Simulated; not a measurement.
# ScH3Br2: from a guess to a relaxed structure

The task: take a trial cell of ScH3Br2 to zero force and stress.

Computed with an electronic-structure code (DFT PBE, scalar-relativistic, plane waves, PAW, unless a step's input says otherwise).

**1. The structure to begin with**

Symmetry: P6/mmm, No. 191, hexagonal system. Conventional cell: a = 6.050 Å, b = 6.050 Å, c = 3.275 Å, α = 90.00°, β = 90.00°, γ = 120.00°. Around Sc (site symmetry 6/mmm) lie 2 Sc at 3.27 Å and 12 H at 3.44 Å and 6 Br at 3.49 Å. H (site symmetry mmm) has 4 Br at 2.39 Å and 6 H at 3.03 to 3.27 Å and 4 Sc at 3.44 Å in its first shell of neighbours. Br (site symmetry -6m2) is surrounded by 6 H at 2.39 Å and 5 Br at 3.27 to 3.49 Å and 3 Sc at 3.49 Å.

As a file:

```xyz
6
Lattice="6.0505 0.0000 0.0000 -3.0252 5.2399 0.0000 0.0000 0.0000 3.2747" Properties=species:S:1:pos:R:3 pbc="T T T"
Sc    0.0000    0.0000    0.0000
H     3.0252    0.0000    1.6374
H     1.5126    2.6199    1.6374
H    -1.5126    2.6199    1.6374
Br    0.0000    3.4932    0.0000
Br    3.0252    1.7466    0.0000
```

A structure generator made this guess: species swapped into a database cell of PrB2Ru3 (P6/mmm, No. 191), with Sc on the Pr sites, Br on the B sites and H on the Ru sites. The dimensions are guesses.

**2. Probe: one point on a coarse mesh**

File input.yaml:

```yaml
crystal:
  lattice:
    - [6.05046987, 0.0, 0.0]
    - [-3.02523493, 5.23986061, 0.0]
    - [0.0, 0.0, 3.27470525]
  atoms:
    - { symbol: Sc, position: [0.0, 0.0, 0.0] }
    - { symbol: H, position: [0.5, 0.0, 0.5] }
    - { symbol: H, position: [0.5, 0.5, 0.5] }
    - { symbol: H, position: [0.0, 0.5, 0.5] }
    - { symbol: Br, position: [0.33333333, 0.66666667, 0.0] }
    - { symbol: Br, position: [0.66666667, 0.33333333, 0.0] }
basis:
  ecutwfc: 420
kpoints:
  mp_grid: { grid: [3, 3, 6] }
hamiltonian:
  xc: pbe
scf:
  occupations: { method: gaussian, width: 0.1 }
  lower_state_search: "off"
output:
  forces: true
  stress: true
  eigenvalues: true
```

Run with:

```console
dft run input.yaml --threads 1 --pin off --max-ram 2560MiB --backend cpu --events-out ev --progress --plain --runs-dir out
```

Output (excerpt; [...] marks lines left out):

```text
Warning: RAYON_NUM_THREADS=1 ignored (pool sized by the plan → 1); use --threads N
[...]
Pseudopotentials: kind: paw
Pseudopotential: Sc, paw, valence charge 11, recommended cutoff 420 eV (normal), Sc.paw
Pseudopotential: H, paw, valence charge 1, recommended cutoff 420 eV (normal), H.paw
Pseudopotential: Br, paw, valence charge 7, recommended cutoff 420 eV (normal), Br.paw
Functional definition: PBE
[...]
Crystal: 6 atoms, lattice volume = 103.820 Å³
Basis set: ecut = 420 eV, 2021 PW (Γ), exchange–correlation on 90×90×48 points (8 copies of the dense FFT grid, shifted against one another)
Bands: 20, of which v1, the nominal top of the filled ones, is band 14 counted from 1 (13 counted from 0)
Symmetry: 24 space group operations
[...]
  atom   1  Sc     0.00000000     0.00000000     0.00000000
  atom   2  H      0.00000000     0.00000000     0.00000000
  atom   3  H     -0.00000000    -0.00000000     0.00000000
  atom   4  H      0.00000000     0.00000000     0.00000000
  atom   5  Br     0.00000000    -0.00000000     0.00000000
  atom   6  Br    -0.00000000     0.00000000     0.00000000
[...]
--- Stress (GPa, compression-positive) ---
       -9.127834      -0.000000       0.000000
       -0.000000      -9.127834       0.000000
        0.000000       0.000000       1.577486
  P = ⅓ Tr σ = -5.5594 GPa (-55.594 kbar)
--- Band table (eV; the first three rows and the last of 12) ---
  k-point 0: bands = ["-45.9174", "-24.6136", "-24.6136", "-24.1870", "-11.1586", "-10.3757", "-1.1189", "-1.1189", "1.6350", "1.6350", "2.3688", "3.4004", "3.9896", "4.6491", "6.0836", "6.0836", "6.6745", "6.7449", "6.7449", "7.1612"]
[...]
```

Run time: 1.6 s. Hardware: 1 thread of AMD EPYC 7B13 (Zen 3), shared host; peak memory 0.41 GiB.

From the probe: pressure -5.6 GPa, largest force 0.00 eV/Å, gap on this mesh none (metal). A cheap, loose relaxation comes first.

**3. A loose first relaxation**

input.yaml, as its differences from that of step 2:

```diff
@@ -25 +25,6 @@
   eigenvalues: true
+relax:
+  adjacent_minimum: "off"
+  f_tol: 0.04
+  max_steps: 70
+  cell: { stress_tol: 0.4 }
```

Run with:

```console
dft run input.yaml --threads 1 --pin off --max-ram 2560MiB --backend cpu --events-out ev --progress --plain --runs-dir out
```

Output:

```text
Warning: RAYON_NUM_THREADS=1 ignored (pool sized by the plan → 1); use --threads N
Engine: dft, x86_64-unknown-linux-gnu
[... 5 set-up lines as earlier in the session ...]
  parameter kappa = 0.804
  parameter beta = 0.06672455060314922
  exchange = pbe_x(kappa = kappa, mu = beta*pi^2/3)
  correlation = pbe_c(beta = beta)
Crystal: 6 atoms, lattice volume = 103.820 Å³
Basis set: ecut = 420 eV, 2021 PW (Γ), exchange–correlation on 90×90×48 points (8 copies of the dense FFT grid, shifted against one another)
Bands: 20, of which v1, the nominal top of the filled ones, is band 14 counted from 1 (13 counted from 0)
[... 1 set-up line as earlier in the session ...]
Space group: P6/mmm (ITA 191), of the structure as read, at distance tolerance 4.7e-5 Å
k-points: 12 of 54
Non-local potential: Sc, projectors of the file, l = 0: 3, l = 1: 2, l = 2: 3, l = 3: 1
Non-local potential: H, projectors of the file, l = 0: 2, l = 1: 1
Non-local potential: Br, projectors of the file, l = 0: 2, l = 1: 2, l = 2: 2
PAW form: soft (Blöchl's): semilocal exchange-correlation on the pseudo side does not see the compensation charge
PAW one-centre angular grid: Sc, 590 points (default); XC on 64 Gauss nodes
PAW one-centre angular grid: H, 110 points (default); XC on 64 Gauss nodes
PAW one-centre angular grid: Br, 110 points (default); XC on 64 Gauss nodes
Initial density: superposition of atomic densities (neutral atoms: chi_scale 0, normalization atom), corrected by the library's trained network
Initial wavefunctions: pseudopotential atomic-orbital guess
Functional: x = pbe(κ = 0.804, μ = 0.2195149727645171), c = pbe(β = 0.06672455060314922)
SCF iter   1: F=—  HF=-7744.634920 eV  |F-HF|=—  |Δ(HF+E_count)|=         —  Δρ=1.16e-2  dr2=3.08e-1  ethr=1.77e-3  ⟨swp⟩=6.1  Hψ=1151  notcnv=0
preconditioner: auto → Kerker (q_TF=auto, 2.193 Å⁻¹)  [metal: Δε(μ)=0.086 eV  Ē_g=6.729 eV  σ=0.100 eV  W_gap=0.43  n_scr=14 (ndim 8)  ℏωp=16.3 eV  f_vac=0.000  D(μ)=7.06/eV (n_scr^D=68)]
SCF iter   2: F=—  HF=-7744.616534 eV  |F-HF|=—  |Δ(HF+E_count)|=   1.84e-2  Δρ=5.41e-3  dr2=6.50e-2  ethr=1.10e-3  ⟨swp⟩=2.0  Hψ=383  notcnv=0  defer=2
SCF iter   3: F=—  HF=-7744.612119 eV  |F-HF|=—  |Δ(HF+E_count)|=   4.41e-3  Δρ=1.14e-3  dr2=1.85e-3  ethr=2.32e-4  ⟨swp⟩=1.3  Hψ=240  notcnv=0  defer=3
SCF iter   4: F=—  HF=-7744.612291 eV  |F-HF|=—  |Δ(HF+E_count)|=   1.71e-4  Δρ=2.86e-4  dr2=1.35e-4  ethr=6.60e-6  ⟨swp⟩=1.9  Hψ=286  notcnv=0  defer=3
SCF iter   5: F=—  HF=-7744.612338 eV  |F-HF|=—  |Δ(HF+E_count)|=   4.70e-5  Δρ=6.31e-5  dr2=6.61e-6  ethr=4.82e-7  ⟨swp⟩=2.8  Hψ=404  notcnv=0  defer=3
SCF iter   6: F=—  HF=-7744.612328 eV  |F-HF|=—  |Δ(HF+E_count)|=   9.14e-6  Δρ=1.87e-5  dr2=3.66e-7  ethr=2.36e-8  ⟨swp⟩=2.8  Hψ=357  notcnv=0  defer=4
SCF iter   7: F=-7744.612329 eV  HF=-7744.612329 eV  |F-HF|=8.49e-9  |Δ(HF+E_count)|=   1.69e-7  Δρ=4.19e-6  dr2=1.96e-8  ethr=3.57e-10  ⟨swp⟩=7.5  Hψ=1089  notcnv=0
SCF 1 converged in 7 iterations: F = -7744.612329 eV  dr2 = 1.96e-8
relax step   1: F+E_penalty+E_count = -7744.61232860 eV  Δ(F+E_penalty+E_count) = +0.000e0 eV  max|allowed force component| = 5.243e-17 eV/Å  Δτ_max = 0.0000 Å  P = -5.559 GPa  Ω = 103.820 Å³  (7 SCF iters, dr2 threshold 1.00e-7 eV, accepted)
Crystal: 6 atoms, lattice volume = 95.149 Å³
Basis set: ecut = 420 eV, 1907 PW (Γ), exchange–correlation on 90×90×48 points (8 copies of the dense FFT grid, shifted against one another)
Initial density: handed on by an earlier stage of this run
Initial wavefunctions: those handed on with the density
iter 1 solved again at ethr=2.03e-3 eV; its pass at ethr=3.10e-3 eV (dr2=5.68e-1 eV) is discarded
SCF iter   1: F=—  HF=-7745.211528 eV  |F-HF|=—  |Δ(HF+E_count)|=         —  Δρ=1.34e-2  dr2=5.67e-1  ethr=2.03e-3  ⟨swp⟩=1.0  Hψ=1480  notcnv=0
preconditioner: auto → Kerker (q_TF=auto, 2.225 Å⁻¹)  [metal: Δε(μ)=0.009 eV  Ē_g=6.914 eV  σ=0.100 eV  W_gap=0.05  n_scr=14 (ndim 8)  ℏωp=17.0 eV  f_vac=0.000  D(μ)=5.34/eV (n_scr^D=56)]
SCF iter   2: F=—  HF=-7745.168131 eV  |F-HF|=—  |Δ(HF+E_count)|=   4.34e-2  Δρ=6.97e-3  dr2=1.63e-1  ethr=2.03e-3  ⟨swp⟩=1.6  Hψ=254  notcnv=0
SCF iter   3: F=—  HF=-7745.148393 eV  |F-HF|=—  |Δ(HF+E_count)|=   1.97e-2  Δρ=1.10e-3  dr2=3.27e-3  ethr=5.82e-4  ⟨swp⟩=1.2  Hψ=253  notcnv=0
SCF iter   4: F=—  HF=-7745.148051 eV  |F-HF|=—  |Δ(HF+E_count)|=   3.42e-4  Δρ=2.88e-4  dr2=7.06e-5  ethr=1.17e-5  ⟨swp⟩=1.4  Hψ=313  notcnv=0
SCF iter   5: F=—  HF=-7745.148032 eV  |F-HF|=—  |Δ(HF+E_count)|=   1.89e-5  Δρ=5.67e-5  dr2=3.45e-6  ethr=2.52e-7  ⟨swp⟩=2.0  Hψ=353  notcnv=0
SCF iter   6: F=-7745.148033 eV  HF=-7745.148033 eV  |F-HF|=2.63e-8  |Δ(HF+E_count)|=   1.41e-6  Δρ=8.56e-6  dr2=7.79e-8  ethr=2.14e-9  ⟨swp⟩=8.1  Hψ=1194  notcnv=0
SCF 2 converged in 6 iterations: F = -7745.148033 eV  dr2 = 7.79e-8
relax step   2: F+E_penalty+E_count = -7745.14803320 eV  Δ(F+E_penalty+E_count) = -5.357e-1 eV  max|allowed force component| = 3.053e-16 eV/Å  Δτ_max = 0.0000 Å  P = -4.567 GPa  Ω = 95.149 Å³  energy of the carried Pulay correction = +3.188e-3 eV  (6 SCF iters, dr2 threshold 6.00e-7 eV, accepted)
Crystal: 6 atoms, lattice volume = 85.750 Å³
Basis set: ecut = 420 eV, 1661 PW (Γ), exchange–correlation on 90×90×48 points (8 copies of the dense FFT grid, shifted against one another)
iter 1 solved again at ethr=2.75e-3 eV; its pass at ethr=3.10e-3 eV (dr2=7.71e-1 eV) is discarded
SCF iter   1: F=—  HF=-7745.561448 eV  |F-HF|=—  |Δ(HF+E_count)|=         —  Δρ=1.66e-2  dr2=7.70e-1  ethr=2.75e-3  ⟨swp⟩=1.0  Hψ=1469  notcnv=0
preconditioner: auto → none  [metal: Δε(μ)=0.010 eV  Ē_g=7.363 eV  σ=0.100 eV  W_gap=0.06  n_scr=8 (ndim 8)  ℏωp=17.9 eV  f_vac=0.000  D(μ)=4.62/eV (n_scr^D=44)]
SCF iter   2: F=—  HF=-7745.473786 eV  |F-HF|=—  |Δ(HF+E_count)|=   8.77e-2  Δρ=5.73e-3  dr2=6.51e-2  ethr=2.75e-3  ⟨swp⟩=1.6  Hψ=251  notcnv=0
SCF iter   3: F=—  HF=-7745.463994 eV  |F-HF|=—  |Δ(HF+E_count)|=   9.79e-3  Δρ=1.06e-3  dr2=1.57e-3  ethr=2.32e-4  ⟨swp⟩=2.0  Hψ=400  notcnv=0  defer=4
SCF iter   4: F=—  HF=-7745.464012 eV  |F-HF|=—  |Δ(HF+E_count)|=   1.86e-5  Δρ=2.71e-4  dr2=4.12e-5  ethr=5.60e-6  ⟨swp⟩=2.2  Hψ=320  notcnv=0  defer=4
SCF iter   5: F=—  HF=-7745.464033 eV  |F-HF|=—  |Δ(HF+E_count)|=   2.07e-5  Δρ=3.40e-5  dr2=4.19e-7  ethr=1.47e-7  ⟨swp⟩=2.5  Hψ=408  notcnv=0  defer=4
SCF iter   6: F=-7745.464033 eV  HF=-7745.464033 eV  |F-HF|=1.72e-9  |Δ(HF+E_count)|=   5.07e-7  Δρ=1.08e-5  dr2=7.85e-8  ethr=1.50e-9  ⟨swp⟩=5.3  Hψ=1138  notcnv=0
SCF 3 converged in 6 iterations: F = -7745.464033 eV  dr2 = 7.85e-8
relax step   3: F+E_penalty+E_count = -7745.46403328 eV  Δ(F+E_penalty+E_count) = -3.160e-1 eV  max|allowed force component| = 3.701e-17 eV/Å  Δτ_max = 0.0000 Å  P = -1.348 GPa  Ω = 85.750 Å³  energy of the carried Pulay correction = +6.966e-3 eV  (6 SCF iters, dr2 threshold 6.00e-7 eV, accepted)
[... 12 lines left out ...]
relax step   4: F+E_penalty+E_count = -7745.57841770 eV  Δ(F+E_penalty+E_count) = -1.144e-1 eV  max|allowed force component| = 1.850e-16 eV/Å  Δτ_max = 0.0000 Å  P = +0.593 GPa  Ω = 81.454 Å³  energy of the carried Pulay correction = +8.835e-3 eV  (6 SCF iters, dr2 threshold 6.00e-7 eV, accepted)
[... 11 lines left out ...]
relax step   5: F+E_penalty+E_count = -7745.65041092 eV  Δ(F+E_penalty+E_count) = -7.199e-2 eV  max|allowed force component| = 1.049e-16 eV/Å  Δτ_max = 0.0000 Å  P = +1.439 GPa  Ω = 81.328 Å³  energy of the carried Pulay correction = +8.912e-3 eV  (6 SCF iters, dr2 threshold 6.00e-7 eV, accepted)
[... 11 lines left out ...]
relax step   6: F+E_penalty+E_count = -7745.71266812 eV  Δ(F+E_penalty+E_count) = -6.226e-2 eV  max|allowed force component| = 2.776e-16 eV/Å  Δτ_max = 0.0000 Å  P = +1.408 GPa  Ω = 82.515 Å³  energy of the carried Pulay correction = +8.413e-3 eV  (6 SCF iters, dr2 threshold 6.00e-7 eV, accepted)
[... 12 lines left out ...]
relax step   7: F+E_penalty+E_count = -7745.72262571 eV  Δ(F+E_penalty+E_count) = -9.958e-3 eV  max|allowed force component| = 5.243e-17 eV/Å  Δτ_max = 0.0000 Å  P = -0.819 GPa  Ω = 86.880 Å³  energy of the carried Pulay correction = +6.575e-3 eV  (7 SCF iters, dr2 threshold 6.00e-7 eV, accepted)
[... 12 lines left out ...]
relax step   8: F+E_penalty+E_count = -7745.72850747 eV  Δ(F+E_penalty+E_count) = -5.882e-3 eV  max|allowed force component| = 2.005e-16 eV/Å  Δτ_max = 0.0000 Å  P = +0.008 GPa  Ω = 85.234 Å³  energy of the carried Pulay correction = +7.259e-3 eV  (6 SCF iters, dr2 threshold 6.00e-7 eV, accepted)
Basis set: ecut = 420 eV, 1711 PW (Γ), exchange–correlation on 72×72×54 points (8 copies of the dense FFT grid, shifted against one another)
Initial wavefunctions: pseudopotential atomic-orbital guess (no wavefunctions were taken with the density)
iter 1 solved again at ethr=2.16e-7 eV; its pass at ethr=3.10e-3 eV (dr2=6.05e-5 eV) is discarded
SCF iter   1: F=—  HF=-7745.733619 eV  |F-HF|=—  |Δ(HF+E_count)|=         —  Δρ=4.94e-4  dr2=1.87e-5  ethr=2.16e-7  ⟨swp⟩=3.6  Hψ=1909  notcnv=0
preconditioner: auto → Resta (q_TF=auto, 2.266 Å⁻¹)  ε∞=6.5  [insulator: Δε(μ)=0.144 eV  Ē_g=7.671 eV  σ=0.100 eV  W_gap=0.62  n_scr=20 (ndim 8)  ℏωp=18.0 eV  f_vac=0.000  D(μ)=3.14/eV (n_scr^D=26)  ε∞_Penn≈6.5]
SCF iter   2: F=—  HF=-7745.733904 eV  |F-HF|=—  |Δ(HF+E_count)|=   2.86e-4  Δρ=2.60e-4  dr2=5.19e-6  ethr=6.67e-8  ⟨swp⟩=2.0  Hψ=326  notcnv=0
SCF iter   3: F=—  HF=-7745.734017 eV  |F-HF|=—  |Δ(HF+E_count)|=   1.13e-4  Δρ=7.98e-6  dr2=2.81e-8  ethr=1.85e-8  ⟨swp⟩=2.0  Hψ=357  notcnv=0
SCF iter   4: F=—  HF=-7745.734023 eV  |F-HF|=—  |Δ(HF+E_count)|=   6.04e-6  Δρ=1.58e-6  dr2=1.42e-9  ethr=1.00e-10  ⟨swp⟩=2.0  Hψ=366  notcnv=0
iter 5 did not close the SCF: its close was put off for the readings that it lacked (scf_convergence_deferred on its scf_iter line)
SCF iter   5: F=-7745.734023 eV  HF=-7745.734023 eV  |F-HF|=5.46e-12  |Δ(HF+E_count)|=   1.95e-9  Δρ=1.78e-7  dr2=4.28e-11  ethr=5.07e-12  ⟨swp⟩=2.2  Hψ=338  notcnv=0
SCF iter   6: F=-7745.734023 eV  HF=-7745.734023 eV  |F-HF|=0.00e0  |Δ(HF+E_count)|=    0.00e0  Δρ=4.05e-8  dr2=2.50e-12  ethr=1.00e-12  ⟨swp⟩=2.3  Hψ=703  notcnv=0
SCF 9 converged in 6 iterations: F = -7745.734023 eV  dr2 = 2.50e-12
relax step   9: F+E_penalty+E_count = -7745.73402289 eV  Δ(F+E_penalty+E_count) = -5.515e-3 eV  max|allowed force component| = 2.035e-16 eV/Å  Δτ_max = 0.0000 Å  P = +0.092 GPa  Ω = 85.234 Å³  stress off target by 2.03e-1 GPa  SCF on the basis re-selected at this cell (its energy is not comparable with the rows above)  (6 SCF iters)
basis re-selected at this cell: Δ(F+E_penalty+E_count) = -5.515e-3 eV, ΔP = +0.084 GPa vs the last step (what re-selecting the basis moved, of the pressure what is left beyond the Pulay correction that the steps carried, after the strain that the cell walked since its last selection, with what the two solves' SCF thresholds leave and, on support functions, any second-order correction that the steps lacked; it is no measure of the basis error at this ecutwfc). The dense FFT grid was sized anew with the basis: this SCF ran on 36×36×27 points, the steps before it on 45×45×24, so part of this shift can come from that change (see relax.cell in the input reference). This SCF's stress stands 2.03e-1 GPa from its target on what of the cell is left free (relax.cell.stress_tol is 4.00e-1 GPa) and its largest allowed force component is 2.04e-16 eV/Å (relax.f_tol is 4.00e-2 eV/Å): within both
SCF converged after 6 iterations
Free energy (F): -7745.734023 eV
Harris-Foulkes:  -7745.734023 eV  (|F-HF|=0.00e0)
Internal energy: -7745.718299 eV  (E = F + TS)
E sigma→0 (E₀):  -7745.726161 eV
Entropy (-TS):   -0.015724 eV (-2.621 meV/atom)
Fermi energy:    7.029159 eV
--- Per-component energies (eV) ---
  E_band       = -209.705299
  E_kinetic    = 562.089971
  E_local      = -1341.522061  (includes V_loc(G=0)·N_el)
  E_nonlocal   = 226.971384
  E_hartree    = 425.129838
  E_xc         = -656.427877
  E_vxc        = -366.707943  (∫ρ·V_xc dr)
  E_paw        = -5450.225681  (= ΣΔE_a)
  E_vpaw       = -140.793755  (= ΣTr[D̂ρ^β])
  E_aug_tail   = -0.002600  (compensation charges beyond the density's cutoff)
  E_ewald      = -1511.731272
  E_smearing   = -0.015724  (= −TS)
  E_closure    = -0.000000  (closes the sum)
  Σ components = -7745.734023   (vs F -7745.734023, Δ=0.00e0)
--- Forces (eV/Å), atoms counted from 1 ---
  atom   1  Sc     0.00000000     0.00000000     0.00000000
  atom   2  H     -0.00000000     0.00000000     0.00000000
  atom   3  H      0.00000000     0.00000000     0.00000000
  atom   4  H     -0.00000000     0.00000000     0.00000000
  atom   5  Br    -0.00000000    -0.00000000    -0.00000000
  atom   6  Br     0.00000000     0.00000000     0.00000000
  max |Σ_I F_I| component: 1.85e-17 eV/Å
--- Stress (GPa, compression-positive) ---
        0.036727      -0.000000       0.000000
       -0.000000       0.036727      -0.000000
        0.000000      -0.000000       0.203210
  P = ⅓ Tr σ = 0.0922 GPa (0.922 kbar)
--- Band table (eV; the first three rows and the last of 12) ---
  k-point 0: bands = ["-44.0008", "-22.6069", "-22.6069", "-22.5226", "-10.4056", "-8.1131", "0.0596", "0.0596", "2.7847", "3.4174", "3.7910", "3.7910", "4.8268", "7.6491", "7.9439", "7.9439", "8.1287", "8.1287", "9.3185", "9.3295"]
  k-point 1: bands = ["-44.0003", "-22.6062", "-22.6062", "-22.5303", "-10.3369", "-8.0762", "0.2051", "0.2051", "1.0113", "3.8684", "3.8684", "4.4112", "5.4366", "7.3114", "7.3114", "7.9039", "7.9039", "8.0039", "9.1919", "9.1919"]
  k-point 2: bands = ["-43.9994", "-22.6049", "-22.6049", "-22.5458", "-10.1914", "-8.0004", "-0.4111", "0.5459", "0.5459", "3.7062", "4.0417", "4.0417", "6.1375", "6.1375", "7.4717", "7.4717", "7.5140", "8.5441", "9.1210", "9.1210"]
  k-point 11: bands = ["-43.9988", "-22.6092", "-22.6092", "-22.5530", "-9.1481", "-9.1481", "0.0552", "0.4683", "0.4683", "2.8164", "2.8164", "4.8098", "5.8781", "7.5164", "7.5164", "8.0013", "8.0013", "8.6527", "9.1403", "9.1403"]
--- Relaxed structure (8 steps of the walk, 8 accepted, 1 SCFs on fresh bases) ---
  F+E_penalty+E_count = -7745.73402289 eV   max|allowed force component| = 2.035e-16 eV/Å   (the final SCF, on the basis selected at the relaxed cell)
  cell:  # Å, volume = 85.2340 Å³
    - [5.046980171221446, -2.4079746728184474e-9, 0.0]
    - [-2.5234900835253566, 4.370813041878097, 0.0]
    - [0.0, 0.0, 3.8638398169924826]
  atoms:
    - { symbol: Sc, position: [-3.524067625604922e-34, -7.949305081083537e-35, 0.0] }
    - { symbol: H, position: [0.5, 0.0, 0.49999999999999994] }
    - { symbol: H, position: [0.5, 0.49999999999999983, 0.49999999999999994] }
    - { symbol: H, position: [-2.7755575615628914e-17, 0.4999999999999999, 0.49999999999999994] }
    - { symbol: Br, position: [0.3333333333333332, 0.6666666666666663, 0.0] }
    - { symbol: Br, position: [0.6666666666666666, 0.3333333333333332, 0.0] }
```

Run time: 13 s. Hardware: 1 thread of AMD EPYC 7B13 (Zen 3), shared host; peak memory 0.43 GiB.

Step by step:

```csv
step,E - E(step 1) (eV/cell),largest force component (eV/Å),pressure (GPa),volume (Å³)
1,0.0000,0.0000,-5.56,103.82
2,-0.5357,0.0000,-4.57,95.15
3,-0.8517,0.0000,-1.35,85.75
4,-0.9661,0.0000,0.59,81.45
5,-1.0381,0.0000,1.44,81.33
6,-1.1003,0.0000,1.41,82.51
7,-1.1103,0.0000,-0.82,86.88
8,-1.1162,0.0000,0.01,85.23
9,-1.1217,0.0000,0.09,85.23
```

Step 1 is the start. Step 9 repeats the geometry before it on a plane-wave basis chosen anew for that cell, so its energy need not be comparable with the rows above.

|  | before | after | change |
| --- | --- | --- | --- |
| a (Å) | 6.050 | 5.047 | -16.6 % |
| b (Å) | 6.050 | 5.047 | -16.6 % |
| c (Å) | 3.275 | 3.864 | +18.0 % |
| volume (Å³/atom) | 17.30 | 14.21 | -17.9 % |
| shortest distance (Å) | 2.394 | 2.420 | +1.1 % |
| space group (0.01 Å) | P6/mmm | P6/mmm | same |

Forces and stress were held to the start's 24 operations: a distortion of lower symmetry was not tested.

[end of part 1 of 3]
